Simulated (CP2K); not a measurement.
# CH5NOSSi (SMILES NC(=S)[SiH2]O): PM6, part 2 of 2

CP2K 2026.2. The steps go on from the part before.

**3. The doublet anion at the same level**

File run.py:

```python
import numpy as np
from ase import Atoms
from ase.calculators.cp2k import CP2K

atoms = Atoms(['N', 'C', 'S', 'Si', 'O', 'H', 'H', 'H', 'H', 'H'],
              positions=[(-0.493250, 0.887980, 1.316910),
                         (0.343270, -0.085310, 0.948120),
                         (1.343270, -0.800310, 2.040100),
                         (0.382090, -0.658370, -0.857040),
                         (-0.710480, 0.345360, -1.538030),
                         (-0.509500, 1.198380, 2.277260),
                         (-1.095800, 1.324510, 0.639830),
                         (1.713420, -0.453170, -1.416400),
                         (-0.048130, -2.049530, -0.946260),
                         (-0.924890, 0.290450, -2.464470)])
atoms.set_cell([12.8, 13.4, 14.7])
atoms.center()
template = """
&FORCE_EVAL
  METHOD Quickstep
  &DFT
    CHARGE -1
    MULTIPLICITY 2
    UKS T
    &QS
      METHOD PM6
      EPS_DEFAULT 1.0E-10
      &SE
        &COULOMB
          CUTOFF [angstrom] 50
          RC_RANGE [angstrom] 0
        &END COULOMB
        &EXCHANGE
          CUTOFF [angstrom] 50
          RC_RANGE [angstrom] 0
        &END EXCHANGE
      &END SE
    &END QS
    &POISSON
      PERIODIC NONE
      POISSON_SOLVER ANALYTIC
    &END POISSON
    &SCF
      SCF_GUESS ATOMIC
      EPS_SCF 1.0E-06
      MAX_SCF 50
      &OT
        MINIMIZER DIIS
        PRECONDITIONER FULL_ALL
      &END OT
      &OUTER_SCF
        EPS_SCF 1.0E-06
        MAX_SCF 5
      &END OUTER_SCF
    &END SCF
    &PRINT
      &MOMENTS
        PERIODIC F
        REFERENCE COM
        MAX_MOMENT 1
      &END MOMENTS
      &MO_CUBES
        NLUMO 1
        NHOMO -1
        WRITE_CUBE F
      &END MO_CUBES
      &HIRSHFELD OFF
      &END HIRSHFELD
    &END PRINT
  &END DFT
  &SUBSYS
  &END SUBSYS
&END FORCE_EVAL
"""
cp2k = CP2K(command="cp2k.psmp -s", label="molecule", inp=template, basis_set=None, basis_set_file=None, potential_file=None, pseudo_potential=None, xc=None, cutoff=None, max_scf=None, charge=None, uks=False,
            force_eval_method=None, print_level="LOW", poisson_solver=None, stress_tensor=False)
atoms.calc = cp2k
e = atoms.get_potential_energy()
f = atoms.get_forces()
print(f"energy = {e:.6f} eV")
print("forces (eV/angstrom):")
for s, v in zip(atoms.get_chemical_symbols(), f):
    print(f"{s:2s} {v[0]:10.5f} {v[1]:10.5f} {v[2]:10.5f}")
```

Command:

```
OMP_NUM_THREADS=1 python run.py
```

The log of the run:

```text
energy = -910.962673 eV
forces (eV/angstrom):
N    -1.86190    2.25345    1.23226
C     0.36711   -1.62195   -4.21090
S     1.49410   -1.14888    1.35837
Si    1.28684   -0.24507    3.84078
O    -0.52554   -0.01257   -1.89654
H    -0.15243    0.11197   -0.19052
H    -0.03958    0.15203    0.31075
H    -0.12048   -0.08885   -0.33595
H    -0.00498    0.02170   -0.36805
H    -0.44315    0.57817    0.25978
```

molecule.out:

```text
CP2K| version string:                                       CP2K version 2026.2
 CP2K| Input file name                                              molecule.inp

 GLOBAL| Basis set file name                                           BASIS_SET
 GLOBAL| Potential file name                                           POTENTIAL
 GLOBAL| Coordinate file name                                      __STD_INPUT__
 GLOBAL| Method name                                                        CP2K
 GLOBAL| Project name                                                   molecule
 GLOBAL| Run type                                                   ENERGY_FORCE
 GLOBAL| FFT library                                                       FFTW3
 GLOBAL| Diagonalization library                                       ScaLAPACK
 GLOBAL| Global print level                                                  LOW
 GLOBAL| Total number of message passing processes                             1
 GLOBAL| Number of threads for this process                                    1
 GLOBAL| CPU model name                                                  UNKNOWN

 GENERATE|  Preliminary Number of Bonds generated:                             0
 GENERATE|  Achieved consistency in connectivity generation.

 *** WARNING in qs_kind_types.F:2264 :: Information provided in the input ***
 *** file regarding BASIS for KIND <N> will be ignored!                   ***

 *** WARNING in qs_kind_types.F:2264 :: Information provided in the input ***
 *** file regarding BASIS for KIND <C> will be ignored!                   ***

 *** WARNING in qs_kind_types.F:2264 :: Information provided in the input ***
 *** file regarding BASIS for KIND <S> will be ignored!                   ***

 *** WARNING in qs_kind_types.F:2264 :: Information provided in the input ***
 *** file regarding BASIS for KIND <Si> will be ignored!                  ***

 *** WARNING in qs_kind_types.F:2264 :: Information provided in the input ***
 *** file regarding BASIS for KIND <O> will be ignored!                   ***

 *** WARNING in qs_kind_types.F:2264 :: Information provided in the input ***
 *** file regarding BASIS for KIND <H> will be ignored!                   ***

                                   2008 - 2015

 SEMIEMPIRICAL|                             Coulomb Integral cutoff/taper values
 SEMIEMPIRICAL| Cutoff [a.u.]                                             94.486
 SEMIEMPIRICAL| Taper  [a.u.]                                             94.486
 SEMIEMPIRICAL| Range  [a.u.]                                              0.000

 SEMIEMPIRICAL|                            Exchange Integral cutoff/taper values
 SEMIEMPIRICAL| Cutoff [a.u.]                                             94.486
 SEMIEMPIRICAL| Taper  [a.u.]                                             94.486
 SEMIEMPIRICAL| Range  [a.u.]                                              0.000

 TOTAL NUMBERS AND MAXIMUM NUMBERS

  Total number of            - Atomic kinds:                                   6
                             - Atoms:                                         10
                             - Shell sets:                                    17
                             - Shells:                                        17
                             - Primitive Cartesian functions:                102
                             - Cartesian basis functions:                     37
                             - Spherical basis functions:                     35

  Maximum angular momentum of the orbital basis functions:                     2

 SCF PARAMETERS         Density guess:                                    ATOMIC
                        --------------------------------------------------------
                        max_scf:                                              50
                        max_scf_history:                                       0
                        max_diis:                                              4
                        --------------------------------------------------------
                        eps_scf:                                        1.00E-06
                        eps_scf_history:                                0.00E+00
                        eps_diis:                                       0.00E+00
                        eps_eigval:                                     1.00E-05
                        --------------------------------------------------------
                        level_shift [a.u.]:                             0.000000
                        --------------------------------------------------------
                        Outer loop SCF in use
                        No variables optimised in outer loop
                        eps_scf                                         1.00E-06
                        max_scf                                                5
                        No outer loop optimization
                        step_size                                       5.00E-01

 Extrapolation method: initial_guess

 Spin 1

 Number of electrons:                                                         16
 Number of occupied orbitals:                                                 16
 Number of molecular orbitals:                                                16

 Spin 2

 Number of electrons:                                                         15
 Number of occupied orbitals:                                                 15
 Number of molecular orbitals:                                                15

 Number of orbital functions:                                                 35
 Number of independent orbital functions:                                     35

 SCF WAVEFUNCTION OPTIMIZATION

  ----------------------------------- OT ---------------------------------------
  Minimizer      : DIIS                : direct inversion
                                         in the iterative subspace
                                         using   7 DIIS vectors
                                         safer DIIS on
  Preconditioner : FULL_ALL            : diagonalization, state selective
  Precond_solver : DEFAULT
  stepsize       :    0.15000000                  energy_gap     :    0.08000000
  eps_taylor     :   0.10000E-15                  max_taylor     :             4
  ----------------------------------- OT ---------------------------------------

  Step     Update method      Time    Convergence         Total energy    Change
  ------------------------------------------------------------------------------
     1 OT DIIS     0.15E+00    0.0     0.15049279       -28.1076139105 -2.81E+01
     2 OT DIIS     0.15E+00    0.0     0.13951174       -31.2460520139 -3.14E+00
     3 OT DIIS     0.15E+00    0.0     0.07620745       -32.3538532537 -1.11E+00
     4 OT DIIS     0.15E+00    0.0     0.05746583       -32.8654628369 -5.12E-01
     5 OT DIIS     0.15E+00    0.0     0.04501648       -33.1083993294 -2.43E-01
     6 OT DIIS     0.15E+00    0.0     0.03764679       -33.1998841390 -9.15E-02
     7 OT DIIS     0.15E+00    0.0     0.02052678       -33.3193784018 -1.19E-01
     8 OT DIIS     0.15E+00    0.0     0.01684531       -33.3611969895 -4.18E-02
     9 OT DIIS     0.15E+00    0.0     0.01009011       -33.3941341400 -3.29E-02
    10 OT DIIS     0.15E+00    0.0     0.00738838       -33.4123309513 -1.82E-02
    11 OT DIIS     0.15E+00    0.0     0.00619891       -33.4246757181 -1.23E-02
    12 OT DIIS     0.15E+00    0.0     0.00496280       -33.4321044203 -7.43E-03
    13 OT DIIS     0.15E+00    0.0     0.00430527       -33.4374775281 -5.37E-03
    14 OT DIIS     0.15E+00    0.0     0.00412013       -33.4418686386 -4.39E-03
    15 OT DIIS     0.15E+00    0.0     0.00357755       -33.4457596760 -3.89E-03
    16 OT DIIS     0.15E+00    0.0     0.00331300       -33.4489827053 -3.22E-03
[... 26 lines of this table left out ...]
    43 OT DIIS     0.15E+00    0.0     0.00060310       -33.4762367203 -5.00E-05
    44 OT DIIS     0.15E+00    0.0     0.00052675       -33.4764696021 -2.33E-04
    45 OT DIIS     0.15E+00    0.0     0.00049383       -33.4765634321 -9.38E-05
    46 OT DIIS     0.15E+00    0.0     0.00044184       -33.4766378394 -7.44E-05
    47 OT DIIS     0.15E+00    0.0     0.00045938       -33.4767803602 -1.43E-04
    48 OT DIIS     0.15E+00    0.0     0.00035453       -33.4768367586 -5.64E-05
    49 OT DIIS     0.15E+00    0.0     0.00035999       -33.4769073579 -7.06E-05
    50 OT DIIS     0.15E+00    0.0     0.00026338       -33.4769649169 -5.76E-05

  Leaving inner SCF loop after reaching    50 steps.

  Core-core repulsion energy [eV]:                           1978.91309295893552
  Core Hamiltonian energy [eV]:                             -1499.64261557395457
  Two-electron integral energy [eV]:                        -2780.45004018308873
  Electronic energy [eV]:                                   -2889.86763566549871

  Total energy [eV]:                                         -910.95454270656342

  Atomic reference energy [eV]:                               907.45606963675266
  Heat of formation [kcal/mol]:                               -80.67671195698253

  outer SCF iter =    1 RMS gradient =   0.26E-03 energy =        -33.4769649169

  ----------------------------------- OT ---------------------------------------
  Minimizer      : DIIS                : direct inversion
                                         in the iterative subspace
                                         using   7 DIIS vectors
                                         safer DIIS on
  Preconditioner : FULL_ALL            : diagonalization, state selective
  Precond_solver : DEFAULT
  stepsize       :    0.15000000                  energy_gap     :    0.08000000
  eps_taylor     :   0.10000E-15                  max_taylor     :             4
  ----------------------------------- OT ---------------------------------------

  Step     Update method      Time    Convergence         Total energy    Change
  ------------------------------------------------------------------------------
     1 OT DIIS     0.15E+00    0.0     0.00067296       -33.4769949779 -3.01E-05
     2 OT DIIS     0.15E+00    0.0     0.00055647       -33.4770622080 -6.72E-05
     3 OT DIIS     0.15E+00    0.0     0.00021270       -33.4772100675 -1.48E-04
     4 OT DIIS     0.15E+00    0.0     0.00010693       -33.4772482037 -3.81E-05
     5 OT DIIS     0.15E+00    0.0     0.00006876       -33.4772570732 -8.87E-06
     6 OT DIIS     0.15E+00    0.0     0.00004309       -33.4772613281 -4.25E-06
     7 OT DIIS     0.15E+00    0.0     0.00002001       -33.4772631050 -1.78E-06
     8 OT DIIS     0.15E+00    0.0     0.00001166       -33.4772634624 -3.57E-07
     9 OT DIIS     0.15E+00    0.0     0.00000981       -33.4772635372 -7.49E-08
    10 OT DIIS     0.15E+00    0.0     0.00000566       -33.4772636495 -1.12E-07
    11 OT DIIS     0.15E+00    0.0     0.00000281       -33.4772636874 -3.79E-08
    12 OT DIIS     0.15E+00    0.0     0.00000240       -33.4772636909 -3.50E-09
    13 OT DIIS     0.15E+00    0.0     0.00000126       -33.4772636964 -5.46E-09
    14 OT DIIS     0.15E+00    0.0     0.00000104       -33.4772636971 -7.39E-10
    15 OT DIIS     0.15E+00    0.0     0.00000084       -33.4772636977 -5.72E-10

  *** SCF run converged in    15 steps ***

  Core-core repulsion energy [eV]:                           1978.91309295893552
  Core Hamiltonian energy [eV]:                             -1499.68878053485992
  Two-electron integral energy [eV]:                        -2780.37397073748434
  Electronic energy [eV]:                                   -2889.87576590360231

  Total energy [eV]:                                         -910.96267294466656

  Atomic reference energy [eV]:                               907.45606963675266
  Heat of formation [kcal/mol]:                               -80.86419971649984

  outer SCF iter =    2 RMS gradient =   0.84E-06 energy =        -33.4772636977
  outer SCF loop converged in   2 iterations or   65 steps

 SE_DIPOLE| Dipole type                                             non-periodic
 SE_DIPOLE| Moment [a.u.]           1.78712200      -1.10400248       2.61332530
 SE_DIPOLE| Moment [Debye]          4.54241061      -2.80609415       6.64240973
 SE_DIPOLE| Derivative [a.u.]       0.00000000       0.00000000       0.00000000

 *** WARNING in qs_scf_post_se.F:140 :: Printing of MO cube files not ***
 *** implemented for Semi-Empirical method.                           ***

 ENERGY| Total FORCE_EVAL ( QS ) energy [hartree]            -33.477263697859328

 -------------------------------------------------------------------------------
 -                                                                             -
 -                                T I M I N G                                  -
 -                                                                             -
 -------------------------------------------------------------------------------
 SUBROUTINE                       CALLS  ASD         SELF TIME        TOTAL TIME
                                MAXIMUM       AVERAGE  MAXIMUM  AVERAGE  MAXIMUM
 CP2K                                 1  1.0    0.089    0.089    1.617    1.617
 qs_forces                            1  2.0    0.000    0.000    1.509    1.509
 qs_energies                          1  3.0    0.000    0.000    1.499    1.499
 scf_env_do_scf                       1  4.0    0.000    0.000    1.493    1.493
 scf_env_do_scf_inner_loop           65  5.0    0.005    0.005    1.462    1.462
 qs_scf_new_mos                      65  6.0    0.001    0.001    1.319    1.319
 qs_scf_loop_do_ot                   65  7.0    0.001    0.001    1.318    1.318
 ot_scf_mini                         65  8.0    0.002    0.002    1.257    1.257
 dbcsr_multiply_generic            2852 11.3    0.072    0.072    1.117    1.117
 ot_mini                             65  9.0    0.001    0.001    0.852    0.852
 qs_ot_get_derivative               130 10.0    0.001    0.001    0.657    0.657
 make_m2s                          5704 12.3    0.034    0.034    0.453    0.453
 qs_ot_get_derivative_diag           98 11.0    0.002    0.002    0.389    0.389
 multiply_cannon                   2852 12.3    0.181    0.181    0.317    0.317
 qs_ot_get_p                        134  8.9    0.001    0.001    0.300    0.300
 -------------------------------------------------------------------------------

 -------------------------------------------------------------------------------
```

Wall time 2.9 s (1 thread of Arm Neoverse N1, shared host); peak memory 0.14 GiB.

**4. Results**

This closing draws on all 2 parts.

At PM6:

| quantity | value |
| --- | --- |
| singlet CH5NOSSi: total energy | -33.43934 Eh |
| singlet CH5NOSSi: dipole moment | 5.56 D |
| singlet CH5NOSSi: heat of formation | -57.1 kcal/mol |
| doublet anion: total energy | -33.47726 Eh |
| doublet anion: heat of formation | -80.9 kcal/mol |
| vertical electron affinity (to the doublet anion) | 1.032 eV |

What this shows: At fixed nuclei the extra electron is bound by 1.03 eV (24 kcal/mol). A minimal valence basis can't be trusted even for the sign of an electron affinity.
